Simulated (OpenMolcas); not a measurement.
# CH7NSn (SMILES C[NH][SnH3]): a chain of runs

Aim: a series of 9 runs (UHF/def2-SVP, CASSCF(2,2)/def2-SVP, CASPT2(2,2)/def2-SVP, CASPT2[IPEA 0](2,2)/def2-SVP, SC-NEVPT2(2,2)/def2-SVP, PC-NEVPT2(2,2)/def2-SVP, MC-PDFT[tPBE](2,2)/def2-SVP, MC-PDFT[ftPBE](2,2)/def2-SVP, and more) of CH7NSn. 

The calculation is run with OpenMolcas 26.06.

## 1. The structure to begin with

CH7NSn: 10 atoms, total charge 0, spin state singlet. SMILES: `C[NH][SnH3]`. The Sn3–H10 distance was set to 3.780 Å, away from the relaxed value. At this shape a bond of the SMILES string is far longer than usual.

Bond lengths: C1–N2 1.451 Å, N2–Sn3 2.028 Å, C1–H4 1.095 Å, C1–H5 1.094 Å, C1–H6 1.101 Å, N2–H7 1.011 Å, Sn3–H8 1.705 Å, Sn3–H9 1.706 Å. Some angles: C1–N2–Sn3 118.3°, C1–N2–H7 111.0°, Sn3–N2–H7 112.3°, N2–C1–H4 110.3°, N2–C1–H5 109.7°, N2–C1–H6 115.2°, N2–Sn3–H8 106.4°, N2–Sn3–H9 105.8°, H4–C1–H5 106.6°, H4–C1–H6 107.5°.

## 2. The energy at UHF/def2-SVP (core potential) (run 1)

The input, step1.input:

```
&gateway
 baslib
 $CurrDir
 basisset
 C.def2-SVP....
 C1 -2.485870 -0.547352 -0.714681 angstrom
 End of Basis
 basisset
 N.def2-SVP....
 N2 -1.930470 -1.838252 -0.351981 angstrom
 End of Basis
 basisset
 Sn.def2-SVP....
 Sn3 -0.690170 -1.934752 1.249619 angstrom
 End of Basis
 basisset
 H.def2-SVP....
 H4 -3.251670 -0.667752 -1.488181 angstrom
 H5 -2.984270 -0.104252 0.152819 angstrom
 H6 -1.755670 0.189248 -1.082981 angstrom
 H7 -1.550170 -2.309352 -1.161681 angstrom
 H8 -0.135770 -3.544352 1.334419 angstrom
 H9 -1.640070 -1.500852 2.598219 angstrom
 H10 2.220200 0.458400 0.948000 angstrom
 End of Basis

&seward

&scf
 uhf
 scramble
 0.25
 prorbitals
 1 2
```

The basis set def2-SVP is read from a file made from the Basis Set Exchange's data (not shown).

The run is started by

```sh
$ export MOLCAS_MEM=1860
$ pymolcas step1.input > step1.log
```

Log (excerpt; [...] marks lines left out):

```text
--- Start Module: gateway ---
[...]
--- Stop Module: gateway /rc=_RC_ALL_IS_WELL_ ---
--- Start Module: seward ---
[...]
      Basis functions           89
--- Stop Module: seward /rc=_RC_ALL_IS_WELL_ ---
[...]
--- Start Module: scf ---
[...]
       Convergence after  25 Iterations
[...]
::    Total SCF energy                               -309.5302542621
[...]
      Total spin, S                                     0.6083642410
[...]
      Total electronic charge=   42.000000
      Total            charge=   -0.000000
[...]
      Dipole Moment (debye):
      Origin of the operator (angstrom)=   -0.9727   -1.7771    0.8998
                   X=  7.1118E-01               Y=  5.6956E-01               Z= -7.1210E-01           Total=  1.1564E+00
      Quadrupole Moment (debye*angstrom):
[...]
--- Stop Module: scf /rc=_RC_ALL_IS_WELL_ ---
[...]
```

Wall time 8.4 s (1 thread of Intel Xeon 6975P-C (Granite Rapids), shared host); peak memory 0.49 GiB.

## 3. The energy at CASSCF(2,2)/def2-SVP (core potential) (run 2)

The input, step2.input:

```
&GATEWAY
BasLib
$CurrDir
BasisSet
C.def2-SVP....
C1 -2.485870 -0.547352 -0.714681 angstrom
End of Basis
BasisSet
N.def2-SVP....
N2 -1.930470 -1.838252 -0.351981 angstrom
End of Basis
BasisSet
Sn.def2-SVP....
Sn3 -0.690170 -1.934752 1.249619 angstrom
End of Basis
BasisSet
H.def2-SVP....
H4 -3.251670 -0.667752 -1.488181 angstrom
H5 -2.984270 -0.104252 0.152819 angstrom
H6 -1.755670 0.189248 -1.082981 angstrom
H7 -1.550170 -2.309352 -1.161681 angstrom
H8 -0.135770 -3.544352 1.334419 angstrom
H9 -1.640070 -1.500852 2.598219 angstrom
H10 2.220200 0.458400 0.948000 angstrom
End of Basis
&SEWARD
&RASSCF
FileOrb
$CurrDir/step1.UnaOrb
Spin
1
Nactel
2 0 0
Inactive
20
Ras2
2
OrbListing
NoCore
OrbAppear
Compact
```

The basis set def2-SVP is read from a file made from the Basis Set Exchange's data (not shown).

The run is started by

```sh
$ export MOLCAS_MEM=1860
$ pymolcas step2.input > step2.log
```

Log (excerpt; [...] marks lines left out):

```text
--- Start Module: gateway ---
[...]
--- Stop Module: gateway /rc=_RC_ALL_IS_WELL_ ---
--- Start Module: seward ---
[...]
      Basis functions           89
--- Stop Module: seward /rc=_RC_ALL_IS_WELL_ ---
[...]
--- Start Module: rasscf ---
[...]
      Number of active orbitals                  2
[...]
      Spin quantum number                      0.0
[...]
      Active orbitals                            2
[...]
      Number of CSFs                             3
[...]
      Number of root(s) required                 1
[...]
      Convergence after 10 iterations
[...]
      printout of CI-coefficients larger than  0.05 for root  1
      energy=    -309.532226
      conf/sym  11     Coeff  Weight
             1  20  -0.82362 0.67834
             3  02   0.56715 0.32166
      Natural orbitals and occupation numbers for root  1
      sym 1:   1.356687   0.643313
      ************************************************************************************************************************
      *                                                    Final results                                                     *
[...]
::    RASSCF root number  1 Total energy:   -309.53222582
[...]
      Total electronic charge=   42.000000
      Total            charge=   -0.000000
[...]
      Dipole Moment (debye):
      Origin of the operator (angstrom)=   -0.9727   -1.7771    0.8998
                   X=  4.8563E-01               Y=  3.4190E-01               Z= -6.4580E-01           Total=  8.7738E-01
      Quadrupole Moment (debye*angstrom):
[...]
--- Stop Module: rasscf /rc=_RC_ALL_IS_WELL_ ---
[...]
```

Wall time 6.6 s (1 thread of Intel Xeon 6975P-C (Granite Rapids), shared host); peak memory 0.49 GiB.

## 4. A single-point energy at CASPT2(2,2)/def2-SVP (core potential) (run 3)

The input, step3.inp:

```
* CH7NSn CASPT2
>>> EXPORT MOLCAS_PRINT=2
&GATEWAY
BASLIB
$CurrDir
BASISSET
C.def2-SVP....
C1 -2.485870 -0.547352 -0.714681 angstrom
End of Basis
BASISSET
N.def2-SVP....
N2 -1.930470 -1.838252 -0.351981 angstrom
End of Basis
BASISSET
Sn.def2-SVP....
Sn3 -0.690170 -1.934752 1.249619 angstrom
End of Basis
BASISSET
H.def2-SVP....
H4 -3.251670 -0.667752 -1.488181 angstrom
H5 -2.984270 -0.104252 0.152819 angstrom
H6 -1.755670 0.189248 -1.082981 angstrom
H7 -1.550170 -2.309352 -1.161681 angstrom
H8 -0.135770 -3.544352 1.334419 angstrom
H9 -1.640070 -1.500852 2.598219 angstrom
H10 2.220200 0.458400 0.948000 angstrom
End of Basis
&SEWARD
&RASSCF
FILEORB
$CurrDir/step2.RasOrb
SPIN
1
NACTEL
2 0 0
INACTIVE
20
RAS2
2
ORBLISTING
NoCore
ORBAPPEAR
Compact
&CASPT2
IPEA
0.25
IMAGINARY
0.1
FROZEN
6
```

The basis set def2-SVP is read from a file made from the Basis Set Exchange's data (not shown).

The run is started by

```sh
$ export MOLCAS_MEM=1860
$ pymolcas step3.inp > step3.log
```

Log (excerpt; [...] marks lines left out):

```text
--- Start Module: gateway ---
[...]
--- Stop Module: gateway /rc=_RC_ALL_IS_WELL_ ---
[...]
      Basis functions           89
[...]
--- Start Module: rasscf ---
[...]
      Number of active orbitals                  2
[...]
      Spin quantum number                      0.0
[...]
      Active orbitals                            2
[...]
      Number of CSFs                             3
[...]
      Number of root(s) required                 1
[...]
      Convergence after  4 iterations
[...]
      printout of CI-coefficients larger than  0.05 for root  1
      energy=    -309.532226
      conf/sym  11     Coeff  Weight
             1  20  -0.82362 0.67834
             3  02   0.56715 0.32166
      Natural orbitals and occupation numbers for root  1
      sym 1:   1.356689   0.643311
      ************************************************************************************************************************
      *                                                    Final results                                                     *
[...]
::    RASSCF root number  1 Total energy:   -309.53222582
[...]
      Total electronic charge=   42.000000
      Total            charge=   -0.000000
[...]
      Dipole Moment (debye):
      Origin of the operator (angstrom)=   -0.9727   -1.7771    0.8998
                   X=  4.8566E-01               Y=  3.4188E-01               Z= -6.4575E-01           Total=  8.7734E-01
      Quadrupole Moment (debye*angstrom):
[...]
--- Stop Module: rasscf /rc=_RC_ALL_IS_WELL_ ---
[...]
--- Start Module: caspt2 ---
[...]
 ###    WARNING: User changed nr of frozen orbitals.                         ###
 ###############################################################################
[...]
      E2 (Variational):          -0.4239719664
      Total energy:            -309.9561977900
[...]
      Reference weight:           0.87014
[...]
::    CASPT2 Root  1     Total energy:   -309.95619779
[...]
--- Stop Module: caspt2 /rc=_RC_ALL_IS_WELL_ ---
[...]
```

Wall time 6.3 s (1 thread of Intel Xeon 6975P-C (Granite Rapids), shared host); peak memory 0.49 GiB.

Runs 4 to 8 aren't shown in full; the table further down has their settings and results.

## 5. A single-point energy at MRCI(2,2)/def2-SVP (core potential) (run 9)

The input, step9.inp:

```
&GATEWAY
  BasLib = $CurrDir
  BasisSet
  C.def2-SVP....
  C1 -2.485870 -0.547352 -0.714681 angstrom
  End of Basis
  BasisSet
  N.def2-SVP....
  N2 -1.930470 -1.838252 -0.351981 angstrom
  End of Basis
  BasisSet
  Sn.def2-SVP....
  Sn3 -0.690170 -1.934752 1.249619 angstrom
  End of Basis
  BasisSet
  H.def2-SVP....
  H4 -3.251670 -0.667752 -1.488181 angstrom
  H5 -2.984270 -0.104252 0.152819 angstrom
  H6 -1.755670 0.189248 -1.082981 angstrom
  H7 -1.550170 -2.309352 -1.161681 angstrom
  H8 -0.135770 -3.544352 1.334419 angstrom
  H9 -1.640070 -1.500852 2.598219 angstrom
  H10 2.220200 0.458400 0.948000 angstrom
  End of Basis

&SEWARD

&RASSCF
  FileOrb = $CurrDir/step2.RasOrb
  Spin = 1
  Nactel = 2 0 0
  Inactive = 20
  Ras2 = 2
  OrbListing = NoCore
  OrbAppear = Compact

&MOTRA
  LumOrb
  Frozen = 6

&GUGA
  Electrons = 30
  Spin = 1
  Inactive = 14
  Active = 2
  CIAll = 1

&MRCI
  SDCI
```

The basis set def2-SVP is read from a file made from the Basis Set Exchange's data (not shown).

The run is started by

```sh
$ export MOLCAS_MEM=1860
$ pymolcas step9.inp > step9.log
```

Log (excerpt; [...] marks lines left out):

```text
--- Start Module: gateway ---
[...]
--- Stop Module: gateway /rc=_RC_ALL_IS_WELL_ ---
[...]
      Basis functions           89
[...]
      Number of active orbitals                  2
[...]
      Spin quantum number                      0.0
[...]
      Active orbitals                            2
[...]
      Number of CSFs                             3
[...]
      Number of root(s) required                 1
[...]
      Convergence after  4 iterations
[...]
      printout of CI-coefficients larger than  0.05 for root  1
      energy=    -309.532226
      conf/sym  11     Coeff  Weight
             1  20  -0.82362 0.67834
             3  02   0.56715 0.32166
      Natural orbitals and occupation numbers for root  1
      sym 1:   1.356689   0.643311
      ************************************************************************************************************************
      *                                                    Final results                                                     *
[...]
::    RASSCF root number  1 Total energy:   -309.53222582
[...]
      Dipole Moment (debye):
      Origin of the operator (angstrom)=   -0.9727   -1.7771    0.8998
                   X=  4.8566E-01               Y=  3.4188E-01               Z= -6.4575E-01           Total=  8.7734E-01
      Quadrupole Moment (debye*angstrom):
[...]
      *** WARNING: Default frozen orbitals is overwritten by user input.
      *** Default values:   2
[...]
--- Start Module: guga ---
[...]
--- Stop Module: guga /rc=_RC_ALL_IS_WELL_ ---
--- Start Module: mrci ---
[...]
       (But an ACPF correction will be computed)
       USE THE DEFAULT ACPF G-VALUE GFAC=   6.6666666666666666E-002
[...]
                      CI ENERGY:  -309.94032913
[...]
                ACPF CORRECTION:    -0.05292183
[...]
      Total electronic charge=   42.000000
      Total            charge=    0.000000
[...]
     ACPF CORRECTION:     -0.05292183
[...]
  CI State   1     Total energy:   -309.94032913     QDav:     -0.05723208     QACPF:     -0.05292183
[...]
--- Stop Module: mrci /rc=_RC_ALL_IS_WELL_ ---
[...]
```

Wall time 49 s (1 thread of Intel Xeon 6975P-C (Granite Rapids), shared host); peak memory 0.49 GiB.

## 6. All runs side by side

```
run                                          level  scramble           active rule  energy (Eh)  dipole moment (D) of the reference  wall time
  1                  UHF/def2-SVP (core potential)      0.25                     –  -309.530254                                1.16      8.4 s
  2          CASSCF(2,2)/def2-SVP (core potential)         –  uhf natural orbitals  -309.532226                                0.88      6.6 s
  3          CASPT2(2,2)/def2-SVP (core potential)         –  uhf natural orbitals  -309.956198                                0.88      6.3 s
  4  CASPT2[IPEA 0](2,2)/def2-SVP (core potential)         –  uhf natural orbitals  -309.958658                                0.88      6.3 s
  5       SC-NEVPT2(2,2)/def2-SVP (core potential)         –  uhf natural orbitals  -309.955055                                0.88      6.6 s
  6       PC-NEVPT2(2,2)/def2-SVP (core potential)         –  uhf natural orbitals  -309.955069                                0.88      5.4 s
  7   MC-PDFT[tPBE](2,2)/def2-SVP (core potential)         –  uhf natural orbitals  -310.961118                                0.88      5.7 s
  8  MC-PDFT[ftPBE](2,2)/def2-SVP (core potential)         –  uhf natural orbitals  -311.059431                                0.88      6.9 s
  9            MRCI(2,2)/def2-SVP (core potential)         –  uhf natural orbitals  -309.940329                                0.88       49 s
```

## 7. What came out

| quantity | value |
| --- | --- |
| run 9, MRCI(2,2)/def2-SVP: total energy | -309.94033 Eh |
| run 9, MRCI(2,2)/def2-SVP: dipole moment (CASSCF density) | 0.88 D |

What this shows: Below the UHF energy at the same shape and in the same basis (def2-SVP): CASSCF(2,2) -2.0 mEh; CASPT2(2,2) -425.9 mEh; CASPT2[IPEA 0](2,2) -428.4 mEh; SC-NEVPT2(2,2) -424.8 mEh; PC-NEVPT2(2,2) -424.8 mEh; MRCI(2,2) -410.1 mEh. Active-space methods hold only the correlation inside their space unless a perturbation or CI step follows. Spin contamination of the reference: run 1 ⟨S²⟩ = 0.98. Where it is this large, the reference is a mixture of spin states, and values that rest on it are in doubt. All runs together took 1.7 min, the longest 49 s.
